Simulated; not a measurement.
# AcP (rocksalt): a single-point run

The task is a single-point run on AcP (rocksalt). The structure is shown as the input types it.

Method: DFT PBE, scalar-relativistic, plane waves, PAW.

2 further runs of the same task are left out: 1 that didn't finish, 1 set aside as unsound or not needed.

## (1) Starting point

It takes space group Fm-3m (No. 225, cubic). The conventional cell has a = 6.295 Å, b = 6.295 Å, c = 6.295 Å, α = 90.00°, β = 90.00°, γ = 90.00°. Ac (site symmetry m-3m) is surrounded by 6 P at 3.15 Å. P (site symmetry m-3m) has 6 Ac at 3.15 Å as nearest neighbours.

Coordinates:

```cif
data_structure
_symmetry_space_group_name_H-M 'P 1'
_symmetry_Int_Tables_number 1
_cell_length_a 4.4515
_cell_length_b 4.4515
_cell_length_c 4.4515
_cell_angle_alpha 60.000
_cell_angle_beta 60.000
_cell_angle_gamma 60.000
_cell_volume 62.37
loop_
_atom_site_label
_atom_site_type_symbol
_atom_site_fract_x
_atom_site_fract_y
_atom_site_fract_z
_atom_site_occupancy
Ac1 Ac 0.50000 0.50000 0.50000 1
P1 P 0.00000 0.00000 0.00000 1
```

## (2) Input and run

input.yaml reads:

```yaml
crystal:
  lattice:
    - [0.0, 3.1476884911, 3.1476884911]
    - [3.1476884911, 0.0, 3.1476884911]
    - [3.1476884911, 3.1476884911, 0.0]
  atoms:
    - { symbol: Ac, position: [0.5, 0.5, 0.5] }
    - { symbol: P, position: [0.0, 0.0, 0.0] }
basis:
  ecutwfc: 600
  ecutrho_ratio: 5
kpoints:
  mp_grid: { grid: [1, 1, 1] }
hamiltonian:
  xc: pbe
scf:
  occupations: { method: gaussian, width: 0.05 }
  max_iter: 80
output:
  forces: true
  stress: true
```

Started as:

```bash
$ dft run input.yaml --threads 2 --pin off --max-ram 3072MiB --backend cpu --events-out ev --progress --plain --runs-dir out
```

The program printed:

```text
Warning: RAYON_NUM_THREADS=2 ignored (pool sized by the plan → 2); use --threads N
Engine: dft, aarch64-unknown-linux-gnu
Pseudopotentials: kind: paw
Pseudopotential: Ac, paw, valence charge 21, recommended cutoff 590 eV (normal), Ac.paw
Pseudopotential: P, paw, valence charge 5, recommended cutoff 420 eV (normal), P.paw
Functional definition: PBE
  parameter kappa = 0.804
  parameter beta = 0.06672455060314922
  exchange = pbe_x(kappa = kappa, mu = beta*pi^2/3)
  correlation = pbe_c(beta = beta)
Crystal: 2 atoms, lattice volume = 62.374 Å³
Basis set: ecut = 600 eV, 2085 PW (Γ), exchange–correlation on 80×80×80 points (8 copies of the dense FFT grid, shifted against one another)
Bands: 17, of which v1, the nominal top of the filled ones, is band 13 counted from 1 (12 counted from 0)
Symmetry: 48 space group operations
Space group: Fm-3m (ITA 225), of the structure as read, at distance tolerance 4.0e-5 Å
k-points: 1
Non-local potential: Ac, projectors of the file, l = 0: 3, l = 1: 3, l = 2: 3, l = 3: 3
Non-local potential: P, projectors of the file, l = 0: 2, l = 1: 2, l = 2: 2
PAW form: soft (Blöchl's): semilocal exchange-correlation on the pseudo side does not see the compensation charge
PAW one-centre angular grid: Ac, 590 points (default); XC on 64 Gauss nodes
PAW one-centre angular grid: P, 110 points (default); XC on 64 Gauss nodes
Initial density: superposition of atomic densities (chi_scale 0.1, normalization cell, long waves kept (reshape's long-wave potential 0.00 eV rms))
Initial wavefunctions: pseudopotential atomic-orbital guess
Functional: x = pbe(κ = 0.804, μ = 0.2195149727645171), c = pbe(β = 0.06672455060314922)
SCF iter   1: F=—  HF=-16786.300551 eV  |F-HF|=—  |Δ(HF+E_count)|=         —  Δρ=5.63e-2  dr2=4.20e0  ethr=3.10e-3  ⟨swp⟩=7.0  Hψ=87  notcnv=0
preconditioner: auto → none  [insulator: Δε(μ)=2.288 eV  Ē_g=9.630 eV  σ=0.050 eV  W_gap=1.00  n_scr=14 (ndim 8)  ℏωp=17.6 eV  f_vac=0.000  D(μ)=0.00/eV (n_scr^D=0)  ε∞_Penn≈4.3]
SCF iter   2: F=—  HF=-16785.343914 eV  |F-HF|=—  |Δ(HF+E_count)|=   9.57e-1  Δρ=3.05e-2  dr2=7.22e-1  ethr=3.10e-3  ⟨swp⟩=3.0  Hψ=38  notcnv=0
SCF iter   3: F=—  HF=-16785.333092 eV  |F-HF|=—  |Δ(HF+E_count)|=   1.08e-2  Δρ=1.41e-2  dr2=1.72e-1  ethr=2.78e-3  ⟨swp⟩=3.0  Hψ=29  notcnv=0
SCF iter   4: F=—  HF=-16785.367664 eV  |F-HF|=—  |Δ(HF+E_count)|=   3.46e-2  Δρ=4.82e-3  dr2=1.64e-2  ethr=6.63e-4  ⟨swp⟩=3.0  Hψ=26  notcnv=0
SCF iter   5: F=—  HF=-16785.380555 eV  |F-HF|=—  |Δ(HF+E_count)|=   1.29e-2  Δρ=7.31e-4  dr2=2.96e-4  ethr=6.30e-5  ⟨swp⟩=2.0  Hψ=25  notcnv=0
SCF iter   6: F=—  HF=-16785.380899 eV  |F-HF|=—  |Δ(HF+E_count)|=   3.43e-4  Δρ=1.24e-4  dr2=4.35e-6  ethr=1.14e-6  ⟨swp⟩=2.0  Hψ=25  notcnv=0
SCF iter   7: F=—  HF=-16785.380928 eV  |F-HF|=—  |Δ(HF+E_count)|=   2.95e-5  Δρ=1.18e-5  dr2=1.36e-7  ethr=1.67e-8  ⟨swp⟩=2.0  Hψ=25  notcnv=0
SCF iter   8: F=-16785.380928 eV  HF=-16785.380928 eV  |F-HF|=4.04e-10  |Δ(HF+E_count)|=   1.08e-9  Δρ=1.59e-6  dr2=6.79e-10  ethr=3.85e-10  ⟨swp⟩=5.0  Hψ=68  notcnv=0
SCF 1 converged in 8 iterations: F = -16785.380928 eV  dr2 = 6.79e-10
SCF converged after 8 iterations
Free energy (F): -16785.380928 eV
Harris-Foulkes:  -16785.380928 eV  (|F-HF|=4.04e-10)
Internal energy: -16785.380928 eV  (E = F + TS)
E sigma→0 (E₀):  -16785.380928 eV
Fermi energy:    11.880642 eV
--- Per-component energies (eV) ---
  E_band       = -621.153982
  E_kinetic    = 491.400201
  E_local      = -3622.664141  (includes V_loc(G=0)·N_el)
  E_nonlocal   = 667.903734
  E_hartree    = 1288.287895
  E_xc         = -683.863338
  E_vxc        = -288.602868  (∫ρ·V_xc dr)
  E_paw        = -12221.224920  (= ΣΔE_a)
  E_vpaw       = -445.768898  (= ΣTr[D̂ρ^β])
  E_aug_tail   = 0.000647  (compensation charges beyond the density's cutoff)
  E_ewald      = -2705.221007
  E_smearing   = -0.000000  (= −TS)
  E_closure    = -0.000000  (closes the sum)
  Σ components = -16785.380928   (vs F -16785.380928, Δ=0.00e0)
--- Forces (eV/Å), atoms counted from 1 ---
  atom   1  Ac     0.00000000     0.00000000     0.00000000
  atom   2  P     -0.00000000    -0.00000000     0.00000000
  max |Σ_I F_I| component: 1.59e-23 eV/Å
--- Stress (GPa, compression-positive) ---
       11.406217      -0.000000      -0.000000
       -0.000000      11.406217       0.000000
       -0.000000       0.000000      11.406217
  P = ⅓ Tr σ = 11.4062 GPa (114.062 kbar)
```

Wall time 0.57 s (2 threads of Arm Neoverse V1, shared host); peak memory 0.37 GiB.

## (3) Can this be trusted?

The run converged and reported no error. That alone doesn't make the input a sound one.

Look at the input: kpoints.mp_grid.grid is [1, 1, 1]. Band dispersion is ignored when only one k-point is used.

The test: set kpoints.mp_grid.grid to [10, 10, 10].

## (4) Second run, to compare

Besides the cure, the input differs in scf.max_iter, output requests.

Edit input.yaml of step 2 so:

```diff
@@ -12,3 +12,3 @@
 kpoints:
-  mp_grid: { grid: [1, 1, 1] }
+  mp_grid: { grid: [10, 10, 10] }
 hamiltonian:
@@ -17,3 +17,2 @@
   occupations: { method: gaussian, width: 0.05 }
-  max_iter: 80
 output:
@@ -21 +20,2 @@
   stress: true
+  eigenvalues: true
```

Started as:

```bash
$ dft run input.yaml --threads 2 --pin off --max-ram 3072MiB --backend cpu --events-out ev --progress --plain --runs-dir out
```

The main lines of its log:

```text
[...]
Basis set: ecut = 600 eV, 2085 PW (Γ), exchange–correlation on 80×80×80 points (8 copies of the dense FFT grid, shifted against one another)
[...]
k-points: 47 of 1000
[...]
SCF iter   1: F=—  HF=-16793.332154 eV  |F-HF|=—  |Δ(HF+E_count)|=         —  Δρ=2.30e-2  dr2=5.51e-1  ethr=3.10e-3  ⟨swp⟩=9.6  Hψ=5850  notcnv=0
preconditioner: auto → none  [insulator: Δε(μ)=0.391 eV  Ē_g=11.594 eV  σ=0.050 eV  W_gap=1.00  n_scr=14 (ndim 8)  ℏωp=17.6 eV  f_vac=0.000  D(μ)=0.00/eV (n_scr^D=0)  ε∞_Penn≈3.3]
SCF iter   2: F=—  HF=-16793.254475 eV  |F-HF|=—  |Δ(HF+E_count)|=   7.77e-2  Δρ=1.16e-2  dr2=8.46e-2  ethr=2.12e-3  ⟨swp⟩=2.9  Hψ=1597  notcnv=0
[...]
SCF iter   6: F=—  HF=-16793.250832 eV  |F-HF|=—  |Δ(HF+E_count)|=   7.45e-6  Δρ=1.72e-5  dr2=1.12e-7  ethr=2.14e-8  ⟨swp⟩=2.8  Hψ=1485  notcnv=0
SCF iter   7: F=-16793.250832 eV  HF=-16793.250832 eV  |F-HF|=1.55e-9  |Δ(HF+E_count)|=   5.70e-8  Δρ=1.84e-6  dr2=2.12e-9  ethr=3.85e-10  ⟨swp⟩=9.9  Hψ=4890  notcnv=0
[...]
SCF converged after 7 iterations
Free energy (F): -16793.250832 eV
[...]
E sigma→0 (E₀):  -16793.250788 eV
[...]
Fermi energy:    10.266242 eV
[...]
  P = ⅓ Tr σ = 0.0001 GPa (0.001 kbar)
[...]
```

Wall time 2.9 s (2 threads of Arm Neoverse V1, shared host); peak memory 0.48 GiB.

```csv
run,ending,energy change,pressure (GPa),gap (eV),force (eV/Å),cycles,time
first try,converged,+3.93 eV/atom,11.4,1.36,0.00,8,0.57 s
second try,converged,0,0.0,0.08,0.00,7,2.9 s
```

## (5) Results

```
                           quantity                    value
                          first try  converged, 8 SCF cycles
                 fault in the input              one k-point
                         second try  converged, 7 SCF cycles
energy (zero set by the potentials)           -16793.2508 eV
                           pressure                 0.00 GPa
                    gap on the mesh                  0.08 eV
                      largest force               0.000 eV/Å
```

In words: Both runs converge, but the first lies +3.93 eV/atom from the second; on mending, the pressure goes from 11.4 to 0.0 GPa, the gap on the mesh goes from 1.36 to 0.08 eV. The second, on usual settings, is the one to trust of the two, though its own convergence isn't tested here. The gap of the reference lacks spin-orbit coupling, though the cell holds Ac.

These are semilocal Kohn-Sham gaps, which aren't the measured quantity. Such gaps usually fall short of the measured ones.
